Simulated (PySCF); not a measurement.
# C₄H₁₀FNSi: runs on many settings

Which settings matter for C₄H₁₀FNSi (`N[Si@@H](F)C1CCC1`)?

The runs use PySCF 2.14.0, with density-fitted response routines of our own; the level of theory stands in each step. All values are computed, except where a source is named. Atoms count from 0, in the outputs and in this text.

## (1) The molecule as given

17 atoms, charge 0, multiplicity 1; geometry from: GFN2-xTB, altered.

Bonds of the start (Å): N0–Si1 1.37, Si1–F2 1.72, Si1–C3 2.03, C3–C4 1.54, C4–C5 1.53, C5–C6 1.53, C6–C3 1.54, N0–H7 1.01, N0–H8 1.01, Si1–H9 1.65, C3–H10 1.09, C4–H11 1.09, C4–H12 1.09, C5–H13 1.09, C5–H14 1.09, C6–H15 1.09, C6–H16 1.09.

## (2) Excited states and response: B3LYP/def2-SVPD

What the job is given:

```
{"job": {"kind": "uv", "xc": "B3LYP", "basis": "def2-SVPD", "nstates": 1, "ntriplets": 0, "tda": false, "scf": {"aux": "def2-universal-jfit", "max_cycle": 95}}, "charge": 0, "multiplicity": 1}
N      2.027935     0.373871     1.303242
Si     1.798493    -0.261082     0.107382
F      1.860842    -1.981080     0.204544
C     -0.023410    -0.048748    -0.772469
C     -1.140762    -1.018952    -0.328976
C     -2.038959     0.182650    -0.013394
C     -0.816389     1.102317    -0.118208
H      2.764499     0.024928     1.895147
H      1.985381     1.377355     1.353066
H      2.740775    -0.268606    -1.246647
H     -0.047763     0.064336    -1.858297
H     -1.500790    -1.707881    -1.090902
H     -0.873962    -1.587364     0.559188
H     -2.545344     0.165492     0.949942
H     -2.774802     0.371911    -0.793225
H     -0.937609     2.001634    -0.720306
H     -0.427771     1.379989     0.858967
```

With the program's defaults for keys left out, this is: TDDFT B3LYP/def2-SVPD, vertical, gas phase, core orbitals frozen in the response.

Launch:

```console
$ OMP_NUM_THREADS=1 python probes_run.py task.json out
```

The driver reads the jobs from task.json and runs them one after another.

What it wrote:

```text
final grid: 133080 points
cycle   1  E = -601.7031605612  dE =  1.027e+00  |g| = 8.298e-01  |ddm| = 6.636e+00
cycle   2  E = -601.5271989495  dE =  1.760e-01  |g| = 1.287e+00  |ddm| = 2.500e+00
cycle   3  E = -601.8465258688  dE = -3.193e-01  |g| = 1.519e-01  |ddm| = 1.481e+00
cycle   4  E = -601.8500475165  dE = -3.522e-03  |g| = 5.744e-02  |ddm| = 2.277e-01
cycle   5  E = -601.8506904792  dE = -6.430e-04  |g| = 9.857e-03  |ddm| = 1.090e-01
cycle   6  E = -601.8507156734  dE = -2.519e-05  |g| = 2.545e-03  |ddm| = 3.735e-02
cycle   7  E = -601.8507171806  dE = -1.507e-06  |g| = 6.235e-04  |ddm| = 6.793e-03
cycle   8  E = -601.8507172732  dE = -9.257e-08  |g| = 2.180e-04  |ddm| = 1.809e-03
cycle   9  E = -601.8507172858  dE = -1.259e-08  |g| = 3.167e-05  |ddm| = 7.632e-04
cycle  10  E = -601.8507172860  dE = -2.310e-10  |g| = 1.018e-05  |ddm| = 1.125e-04
converged SCF energy = -601.8507172860

Static polarisability (au): isotropic 79.737, principal 71.428 75.876 91.908

Singlet excitations
state   eV       nm        f      main configurations
  1   5.2934    234.2   0.00798   H->L 0.99
```

Run time: 28 s. Hardware: 1 thread of Arm Neoverse V1, shared host; peak memory 0.67 GiB.

It converged, yet the result is unsound: one atom of the first bond was moved so that the bond is 0.8 times as long; the fitting basis def2-universal-jfit is not made for Coulomb and exchange fitting here.

## (3) Indirect couplings: HSE06/cc-pVDZ

The job, as its differences from that of step 2:

```diff
@@ -1,4 +1,4 @@
-{"job": {"kind": "uv", "xc": "B3LYP", "basis": "def2-SVPD", "nstates": 1, "ntriplets": 0, "tda": false, "scf": {"aux": "def2-universal-jfit", "max_cycle": 95}}, "charge": 0, "multiplicity": 1}
+{"job": {"kind": "j", "xc": "HSE06", "basis": "cc-pVDZ", "scf": {"guess": "sap"}, "grid": 1}, "charge": 0, "multiplicity": 1}
 N      2.027935     0.373871     1.303242
-Si     1.798493    -0.261082     0.107382
+Si     1.741132    -0.419820    -0.191583
 F      1.860842    -1.981080     0.204544
```

With the program's defaults for keys left out, this is: HSE06/cc-pVDZ indirect spin-spin coupling, non-relativistic, gas phase.

What it wrote:

```text
final grid: 62272 points
cycle   1  E = -501.0998799094  dE =  8.808e+01  |g| = 1.007e+01  |ddm| = 1.007e+02
cycle   2  E = -297.6717681997  dE =  2.034e+02  |g| = 1.738e+01  |ddm| = 1.208e+02
cycle   3  E = -527.8671601847  dE = -2.302e+02  |g| = 1.073e+01  |ddm| = 5.693e+01
cycle   4  E = -586.2522385651  dE = -5.839e+01  |g| = 5.490e+00  |ddm| = 2.742e+01
cycle   5  E = -581.6146765096  dE =  4.638e+00  |g| = 7.020e+00  |ddm| = 3.942e+01
cycle   6  E = -601.2696817979  dE = -1.966e+01  |g| = 2.132e+00  |ddm| = 3.602e+01
cycle   7  E = -601.7353774987  dE = -4.657e-01  |g| = 1.220e+00  |ddm| = 3.881e+00
cycle   8  E = -602.0718195277  dE = -3.364e-01  |g| = 6.797e-01  |ddm| = 2.285e+00
cycle   9  E = -602.1615054039  dE = -8.969e-02  |g| = 1.606e-01  |ddm| = 1.047e+00
cycle  10  E = -602.1642533104  dE = -2.748e-03  |g| = 1.147e-01  |ddm| = 4.116e-01
cycle  11  E = -602.1675062129  dE = -3.253e-03  |g| = 1.528e-02  |ddm| = 2.039e-01
cycle  12  E = -602.1675586116  dE = -5.240e-05  |g| = 6.179e-03  |ddm| = 4.208e-02
cycle  13  E = -602.1675691806  dE = -1.057e-05  |g| = 1.071e-03  |ddm| = 1.442e-02
cycle  14  E = -602.1675693872  dE = -2.067e-07  |g| = 4.081e-04  |ddm| = 2.165e-03
cycle  15  E = -602.1675694243  dE = -3.708e-08  |g| = 9.537e-05  |ddm| = 7.640e-04
cycle  16  E = -602.1675694267  dE = -2.348e-09  |g| = 1.332e-05  |ddm| = 2.064e-04
cycle  17  E = -602.1675694267  dE = -4.025e-11  |g| = 6.860e-06  |ddm| = 4.253e-05
converged SCF energy = -602.1675694267

Indirect spin-spin couplings (Hz)
  i      j    bonds     total        FC       PSO       DSO        SD
  0 N    1 Si   1     24.135    26.295    -2.415     0.049     0.207
  0 N    2 F    2    -13.550   -15.492     2.165     0.041    -0.263
  0 N    3 C    2     -4.774    -4.774     0.023    -0.003    -0.020
  0 N    4 C    3      0.164     0.158    -0.008     0.007     0.007
  0 N    6 C    3     -0.949    -0.972     0.037    -0.017     0.003
  0 N    7 H    1    -71.924   -68.598    -2.742    -0.358    -0.225
  0 N    8 H    1    -70.064   -66.566    -2.874    -0.360    -0.263
  0 N    9 H    2     -2.620    -2.842     0.055     0.162     0.005
  0 N   10 H    3     -1.445    -1.565    -0.041     0.150     0.010
  1 Si   2 F    1    263.582   216.575    54.852    -0.377    -7.468
  1 Si   3 C    1    -83.503   -83.799     1.611    -0.155    -1.160
  1 Si   4 C    2      3.068     2.821     0.172    -0.023     0.098
  1 Si   5 C    3     -7.658    -7.517    -0.145     0.030    -0.026
  1 Si   6 C    2      1.404     1.162     0.183    -0.022     0.080
  1 Si   7 H    2      1.354     0.395     0.661     0.270     0.028
  1 Si   8 H    2     -4.691    -5.379     0.537     0.267    -0.116
  1 Si   9 H    1   -210.118  -210.496     1.255    -0.479    -0.398
  1 Si  10 H    2      3.267     3.172     0.268    -0.041    -0.133
  1 Si  11 H    3     -1.720    -1.793    -0.076     0.109     0.039
  1 Si  12 H    3     -6.126    -6.187     0.154    -0.141     0.048
  1 Si  13 H    4     -2.521    -2.532    -0.125     0.142    -0.005
  1 Si  14 H    4      0.676     0.734    -0.194     0.202    -0.067
  1 Si  15 H    3     -2.107    -2.145    -0.081     0.099     0.019
  1 Si  16 H    3     -6.373    -6.434     0.148    -0.135     0.048
  2 F    3 C    2     10.394     8.974     0.007    -0.034     1.448
  2 F    4 C    3      3.605     4.030    -0.598     0.138     0.035
  2 F    5 C    4     -0.354    -0.230     0.103    -0.169    -0.058
  2 F    6 C    3      1.641     1.756     0.059    -0.233     0.059
  2 F    7 H    3     -1.466    -1.106    -0.375     0.035    -0.020
  2 F    8 H    3     15.562    17.537     0.336    -2.520     0.208
  2 F    9 H    2     48.638    51.271    -0.676    -0.932    -1.023
  2 F   10 H    3      0.098     0.755     0.344    -0.999    -0.002
  2 F   11 H    4     -0.285    -0.151    -0.065    -0.000    -0.070
  2 F   12 H    4      0.489     0.108    -0.837     1.391    -0.172
  2 F   13 H    5     -0.158     0.117     0.325    -0.565    -0.035
  2 F   14 H    5     -0.285     0.088     0.550    -0.939     0.015
  2 F   15 H    4      0.445     1.167     0.553    -1.314     0.038
  2 F   16 H    4     -0.159     0.432     0.265    -0.723    -0.133
  3 C    4 C    1     41.572    40.487     0.820     0.265         -
  3 C    5 C    2     -6.479    -6.434    -0.107     0.063         -
  3 C    6 C    1     42.406    41.354     0.789     0.263         -
  3 C    7 H    3      3.589     3.845     0.193    -0.449         -
  3 C    8 H    3     -0.498    -0.473    -0.017    -0.007         -
  3 C    9 H    2     16.629    16.940    -0.198    -0.113         -
  3 C   10 H    1    137.191   135.229     0.761     1.201         -
  3 C   11 H    2     -1.790    -2.057     0.344    -0.078         -
  3 C   12 H    2     -1.737    -2.097     0.336     0.023         -
  3 C   13 H    3      6.206     6.359     0.242    -0.394         -
  3 C   14 H    3      0.869     0.883     0.150    -0.164         -
  3 C   15 H    2     -1.522    -1.774     0.339    -0.087         -
  3 C   16 H    2     -1.461    -1.834     0.357     0.017         -
  4 C    5 C    1     44.850    43.751     0.878     0.220         -
  4 C    6 C    2     -8.527    -8.485    -0.097     0.054         -
  4 C    9 H    3      0.433     0.642     0.093    -0.302         -
  4 C   10 H    2     -3.792    -4.102     0.320    -0.011         -
  4 C   11 H    1    144.743   143.431     0.384     0.928         -
  4 C   12 H    1    145.915   144.550     0.361     1.004         -
  4 C   13 H    2     -2.096    -2.284     0.381    -0.192         -
  4 C   14 H    2     -2.609    -2.830     0.367    -0.146         -
  4 C   15 H    3      6.418     6.613     0.245    -0.440         -
  4 C   16 H    3      0.776     0.823     0.122    -0.169         -
  5 C    6 C    1     44.792    43.724     0.848     0.220         -
  5 C    9 H    4      0.295     0.429     0.182    -0.315         -
  5 C   10 H    3      0.866     0.915     0.096    -0.144         -
  5 C   11 H    2     -2.318    -2.501     0.390    -0.206         -
  5 C   12 H    2     -2.222    -2.453     0.347    -0.117         -
  5 C   13 H    1    141.723   140.393     0.463     0.868         -
  5 C   14 H    1    142.498   141.092     0.521     0.885         -
  5 C   15 H    2     -2.492    -2.675     0.390    -0.207         -
  5 C   16 H    2     -2.564    -2.793     0.338    -0.108         -
  6 C    7 H    4      0.552     0.658     0.195    -0.301         -
  6 C    8 H    4      0.205     0.120    -0.154     0.239         -
  6 C    9 H    3     -0.177    -0.017     0.071    -0.231         -
  6 C   10 H    2     -3.670    -3.970     0.316    -0.015         -
  6 C   11 H    3      6.359     6.550     0.249    -0.440         -
  6 C   12 H    3      0.782     0.827     0.129    -0.174         -
  6 C   13 H    2     -2.089    -2.267     0.373    -0.194         -
  6 C   14 H    2     -2.540    -2.752     0.362    -0.150         -
  6 C   15 H    1    142.704   141.333     0.451     0.920         -
  6 C   16 H    1    144.194   142.786     0.406     1.002         -
  7 H    8 H    2     -6.839    -7.022     4.732    -4.549         -
  7 H    9 H    3     -1.953    -1.148     0.539    -1.344         -
  7 H   10 H    4     -0.634     0.316     1.051    -2.001         -
  7 H   11 H    5     -0.470     0.068     0.794    -1.332         -
  7 H   14 H    6     -0.414     0.021     0.836    -1.270         -
  7 H   15 H    5     -0.495    -0.033     0.925    -1.387         -
  7 H   16 H    5     -0.350    -0.137     0.670    -0.883         -
  8 H    9 H    3     -1.829    -1.059     0.519    -1.289         -
  8 H   10 H    4     -0.551    -0.074     0.535    -1.012         -
  8 H   11 H    5     -0.494     0.002     0.833    -1.330         -
  8 H   12 H    5     -0.278    -0.008     0.408    -0.678         -
  8 H   14 H    6     -0.262    -0.008     0.608    -0.862         -
  8 H   15 H    5      0.153     0.002    -0.151     0.302         -
  8 H   16 H    5      0.831    -0.111    -1.627     2.568         -
  9 H   10 H    3      0.569     0.366    -0.285     0.487         -
  9 H   11 H    4     -0.462     0.021     0.395    -0.879         -
  9 H   12 H    4     -0.812     0.222     0.479    -1.514         -
  9 H   14 H    5     -0.453    -0.025     0.581    -1.009         -
  9 H   15 H    4     -0.319     0.000     0.281    -0.600         -
  9 H   16 H    4     -0.539     0.249     0.344    -1.133         -
 10 H   11 H    3      7.110     6.711    -0.055     0.453         -
 10 H   12 H    3      7.407     8.064     1.627    -2.283         -
 10 H   13 H    4     -1.501    -0.824     1.461    -2.139         -
 10 H   14 H    4     -0.336    -0.422     0.025     0.062         -
 10 H   15 H    3      6.801     6.418    -0.047     0.431         -
 10 H   16 H    3      7.163     7.824     1.633    -2.294         -
 11 H   12 H    2    -11.097   -10.822     1.730    -2.006         -
 11 H   13 H    3      1.190     1.750     1.314    -1.874         -
 11 H   14 H    3      6.336     6.149     0.117     0.070         -
 11 H   15 H    4      1.640     2.124     1.139    -1.623         -
 11 H   16 H    4     -1.439    -0.753     1.473    -2.159         -
 12 H   13 H    3      6.265     6.002     0.045     0.217         -
 12 H   14 H    3      6.228     6.962     1.670    -2.405         -
 12 H   15 H    4     -1.481    -0.798     1.480    -2.163         -
 12 H   16 H    4     -0.358    -0.448     0.065     0.025         -
 13 H   14 H    2    -10.846   -10.378     1.876    -2.344         -
 13 H   15 H    3      1.193     1.757     1.312    -1.875         -
 13 H   16 H    3      6.237     5.972     0.016     0.249         -
 14 H   15 H    3      6.395     6.216     0.119     0.061         -
 14 H   16 H    3      6.100     6.842     1.665    -2.408         -
 15 H   16 H    2    -10.473   -10.168     1.756    -2.061         -
```

Wall time 50 s (1 thread of Arm Neoverse V1, shared host); peak memory 0.89 GiB.

The basis is not made for couplings: without tight functions at the nuclei these values are rough.

A choice of the couplings up to four bonds, sorted by the number of bonds, with means over like pairs; isotopes 13C, 19F, 1H, 15N, 29Si:

| pair | bonds | J (Hz) | Fermi contact (Hz) | dihedral (°) |
| --- | --- | --- | --- | --- |
| Si1–F2 | 1 | 263.6 | 216.6 | – |
| Si1–H9 | 1 | -210.1 | -210.5 | – |
| C4–H12 | 1 | 145.9 | 144.6 | – |
| C4–H11 | 1 | 144.7 | 143.4 | – |
| C6–H16 | 1 | 144.2 | 142.8 | – |
| C6–H15 | 1 | 142.7 | 141.3 | – |
| C5–H14 | 1 | 142.5 | 141.1 | – |
| C5–H13 | 1 | 141.7 | 140.4 | – |
| C3–H10 | 1 | 137.2 | 135.2 | – |
| F2–H9 | 2 | 48.6 | 51.3 | – |
| C3–H9 | 2 | 16.6 | 16.9 | – |
| N0–F2 | 2 | -13.6 | -15.5 | – |
| H11–H12 | 2 | -11.1 | -10.8 | – |
| H13–H14 | 2 | -10.8 | -10.4 | – |
| H15–H16 | 2 | -10.5 | -10.2 | – |
| F2–C3 | 2 | 10.4 | 9.0 | – |
| C4–C6 | 2 | -8.5 | -8.5 | – |
| H7–H8 | 2 | -6.8 | -7.0 | – |
| Si1–C5 | 3 | -7.7 | -7.5 | – |
| H10–H12 | 3 | 7.4 | 8.1 | 149 |
| H10–H16 | 3 | 7.2 | 7.8 | -149 |
| H10–H11 | 3 | 7.1 | 6.7 | 23 |
| F2–H7 | 3 | 7.0 | 8.2 | – |
| H10–H15 | 3 | 6.8 | 6.4 | -22 |
| C4–H15 | 3 | 6.4 | 6.6 | – |
| H14–H15 | 3 | 6.4 | 6.2 | 18 |
| Si1–H16 | 3 | -6.4 | -6.4 | -21 |
| Si1–H13 | 4 | -2.5 | -2.5 | – |
| H11–H15 | 4 | 1.6 | 2.1 | – |
| H10–H13 | 4 | -1.5 | -0.8 | – |
| H12–H15 | 4 | -1.5 | -0.8 | – |
| H11–H16 | 4 | -1.4 | -0.8 | – |

The spin-dipole term was solved for some atoms only; pairs without it lack that part.

Quadrupole couplings from the field gradients of the same density:

| atom | isotope | eQq/h (MHz) | η |
| --- | --- | --- | --- |
| N0 | 14N | -4.252 | 0.35 |

## (4) Shielding tensors: B97-2/def2-SVP

The job, as its differences from that of step 3:

```diff
@@ -1,2 +1,2 @@
-{"job": {"kind": "j", "xc": "HSE06", "basis": "cc-pVDZ", "scf": {"guess": "sap"}, "grid": 1}, "charge": 0, "multiplicity": 1}
+{"job": {"kind": "nmr", "xc": "B97-2", "basis": "def2-SVP", "pop": true, "scf": {"level_shift": 0.2}}, "charge": 0, "multiplicity": 1}
 N      2.027935     0.373871     1.303242
```

Method: GIAO B97-2/def2-SVP NMR shielding, non-relativistic, gas phase.

What it wrote:

```text
final grid: 133080 points
cycle   1  E = -602.0886002945  dE =  6.517e-01  |g| = 6.691e-01  |ddm| = 4.118e+00
cycle   2  E = -602.1082980923  dE = -1.970e-02  |g| = 6.671e-01  |ddm| = 1.111e+00
cycle   3  E = -602.1795012234  dE = -7.120e-02  |g| = 9.893e-02  |ddm| = 3.739e-01
cycle   4  E = -602.1816467073  dE = -2.145e-03  |g| = 2.877e-02  |ddm| = 1.079e-01
cycle   5  E = -602.1818199672  dE = -1.733e-04  |g| = 5.927e-03  |ddm| = 3.350e-02
cycle   6  E = -602.1818268975  dE = -6.930e-06  |g| = 2.375e-03  |ddm| = 8.050e-03
cycle   7  E = -602.1818279768  dE = -1.079e-06  |g| = 7.142e-04  |ddm| = 2.505e-03
cycle   8  E = -602.1818280874  dE = -1.106e-07  |g| = 9.380e-05  |ddm| = 8.350e-04
cycle   9  E = -602.1818280917  dE = -4.266e-09  |g| = 2.876e-05  |ddm| = 2.677e-04
cycle  10  E = -602.1818280922  dE = -5.257e-10  |g| = 9.027e-06  |ddm| = 9.102e-05
level shift removed, Fock matrix diagonalised once more
converged SCF energy = -602.1818280922

GIAO shielding tensors (ppm)
atom      isotropic    diamagn.    paramagn.     s11        s22        s33       span
  0 N      254.279     310.801     -56.522    221.167    261.244    280.426     59.260
  1 Si     422.191     881.077    -458.886    392.814    431.179    442.579     49.765
  2 F      372.812     468.679     -95.866    339.343    381.552    397.541     58.198
  3 C      175.816     252.282     -76.466    157.795    184.007    185.646     27.851
  4 C      174.942     249.026     -74.084    158.135    175.292    191.399     33.265
  5 C      174.631     251.790     -77.159    159.773    175.163    188.957     29.185
  6 C      176.275     249.321     -73.046    161.809    176.233    190.785     28.976
  7 H       31.406      28.889       2.517     24.245     27.398     42.574     18.330
  8 H       31.907      31.848       0.059     24.641     28.809     42.273     17.632
  9 H       26.717      29.743      -3.026     23.166     24.031     32.955      9.789
 10 H       30.145      33.091      -2.946     27.371     28.795     34.268      6.897
 11 H       30.100      30.372      -0.272     26.345     27.290     36.665     10.320
 12 H       29.593      32.941      -3.348     25.955     29.651     33.173      7.219
 13 H       30.109      30.485      -0.375     26.391     27.079     36.858     10.467
 14 H       29.825      30.274      -0.449     27.066     27.330     35.081      8.014
 15 H       30.317      30.970      -0.653     26.604     27.542     36.805     10.201
 16 H       29.825      34.014      -4.189     25.812     30.255     33.407      7.595
```

It took 25 s on 1 thread of Arm Neoverse V1, shared host; peak memory 0.89 GiB.

The references, computed at this level on geometries of the same kind, shield at (ppm): 1H TMS 31.92, 13C TMS 195.2, 29Si TMS 408.3, 19F CFCl3 208.8, 15N NH3 269.2. Their shielding less the atom's gives the shift. The references are single molecules in the gas phase, so shifts against H2O, NH3, PH3, H3PO4 or CFCl3 are not on the usual liquid scales and can be off by tens of ppm. Atoms listed in one row are averaged.

```
 atoms                              environment  σ (ppm)  δ (ppm)
    C5                        sp3 CH2 in a ring    174.6     20.5
    C4                        sp3 CH2 in a ring    174.9     20.2
    C3                      sp3 CH bonded to Si    175.8     19.4
    C6                        sp3 CH2 in a ring    176.3     18.9
    H9  hydrogen on a silicon bonded to C, F, N    26.72     5.21
   H12         hydrogen on an sp3 CH2 in a ring    29.59     2.33
   H16         hydrogen on an sp3 CH2 in a ring    29.82     2.10
   H14         hydrogen on an sp3 CH2 in a ring    29.83     2.10
   H11         hydrogen on an sp3 CH2 in a ring    30.10     1.82
   H13         hydrogen on an sp3 CH2 in a ring    30.11     1.81
   H10       hydrogen on an sp3 CH bonded to Si    30.14     1.78
   H15         hydrogen on an sp3 CH2 in a ring    30.32     1.61
H7, H8      hydrogen on a nitrogen bonded to Si    31.66     0.27
    N0               nitrogen bonded to Si, 2 H    254.3     14.9
   Si1             silicon bonded to C, F, N, H    422.2    -13.9
    F2                    fluorine bonded to Si    372.8   -164.0
```

The run also stored atomic charges by several schemes (e):

```csv
atoms,Mulliken,IAO,Hirshfeld,ESP fit
N0,-0.40,-0.84,-0.31,-0.84
Si1,0.87,1.31,0.46,0.66
F2,-0.37,-0.54,-0.21,-0.30
C3,-0.45,-0.43,-0.12,-0.14
C4,0.05,-0.24,-0.06,-0.02
C5,-0.05,-0.25,-0.06,-0.16
C6,0.04,-0.24,-0.06,0.04
```

Mayer bond orders: N0–Si1 1.14, Si1–F2 1.02, Si1–C3 0.90, C3–C4 1.05, C4–C5 1.12, C5–C6 1.13, C6–C3 1.06.

Ring of atoms C3, C4, C5, C6: NICS(0) 0.7, NICS(1) 0.3, NICS(1)zz 5.6 ppm (means of both faces).

The fields below are evaluated on a grid from the run's orbitals.

Frontier orbitals at B97-2/def2-SVP, with the share of their density that lies nearest to each atom:

| orbital | energy (eV) | lies on |
| --- | --- | --- |
| HOMO | -7.07 | N0 46 %; H9 15 %; C3 11 % |
| LUMO | 1.04 | Si1 24 %; H9 15 %; H8 11 % |

ELF in a plane through or near 6 of the atoms.

Ten even steps from '0' (0.00) to '9' (1.00):
```
0000000000000000000000000000
0000000000000000000000000000
0000000000000000000000000000
0000000010000121000000000000
0000001477101897100000000000
0000002799602999400000000000
0000002699701999511100000000
0000135678610898554421000000
0000478723730023662465310000
0000256778831110345277620000
0000012355223333597567520000
0000000011013255158422100000
0000001378730044257300000000
0000003585850014899810000000
0000003588861003899940000000
0000001467740001899930000000
0000000123310000478400000000
0000000000000000000000000000
0000000000000000000000000000
0000000000000000000000000000
```
The map spans 11.4 Å across and 9.0 Å up, centred on the molecule. Atoms in the plane (x, y in Å): N0 (-2.3, 0.8), F2 (-1.9, -1.8), C4 (1.2, -1.0), C5 (2.0, 0.3), H11 (1.7, -1.9), H16 (0.3, 1.6).

log10 of the density (e/Å³) in the same plane.

Values, 10 rows by 14 columns:
```
-4.0 -4.0 -4.0 -4.0 -4.0 -4.0 -4.0 -4.0 -4.0 -4.0 -4.0 -4.0 -4.0 -4.0
-4.0 -4.0 -4.0 -4.0 -3.6 -3.7 -3.5 -3.2 -3.4 -4.0 -4.0 -4.0 -4.0 -4.0
-4.0 -4.0 -3.4 -2.1 -1.5 -1.8 -2.0 -1.3 -1.7 -2.4 -3.0 -3.6 -4.0 -4.0
-4.0 -3.8 -2.3 -1.0  0.0 -0.6 -1.2  0.0 -0.6 -1.1 -1.6 -2.4 -3.5 -4.0
-4.0 -3.3 -1.5 -0.1  1.2  0.0 -1.2 -0.7 -0.2  0.4 -0.3 -1.3 -2.7 -4.0
-4.0 -3.6 -2.1 -0.9 -0.3 -0.4 -0.8 -0.5 -0.1  0.2 -0.4 -1.3 -2.7 -4.0
-4.0 -4.0 -2.8 -1.3 -0.1  0.1 -0.9 -0.5  0.6 -0.2 -1.6 -2.5 -3.6 -4.0
-4.0 -4.0 -3.2 -1.2  0.2  0.4 -1.3 -1.5 -0.5 -0.4 -1.8 -3.1 -4.0 -4.0
-4.0 -4.0 -4.0 -2.4 -1.4 -1.3 -2.4 -2.7 -1.9 -1.8 -2.7 -3.7 -4.0 -4.0
-4.0 -4.0 -4.0 -4.0 -4.0 -4.0 -4.0 -4.0 -3.7 -3.7 -4.0 -4.0 -4.0 -4.0
```
The map spans 11.4 Å across and 9.0 Å up, centred on the molecule. Atoms in the plane (x, y in Å): N0 (-2.3, 0.8), F2 (-1.9, -1.8), C4 (1.2, -1.0), C5 (2.0, 0.3), H11 (1.7, -1.9), H16 (0.3, 1.6).

On the surface of density 0.002 e/bohr³ the electrostatic potential runs from -1.32 V near F2 to 1.61 V near H8.

[end of part 1 of 2]
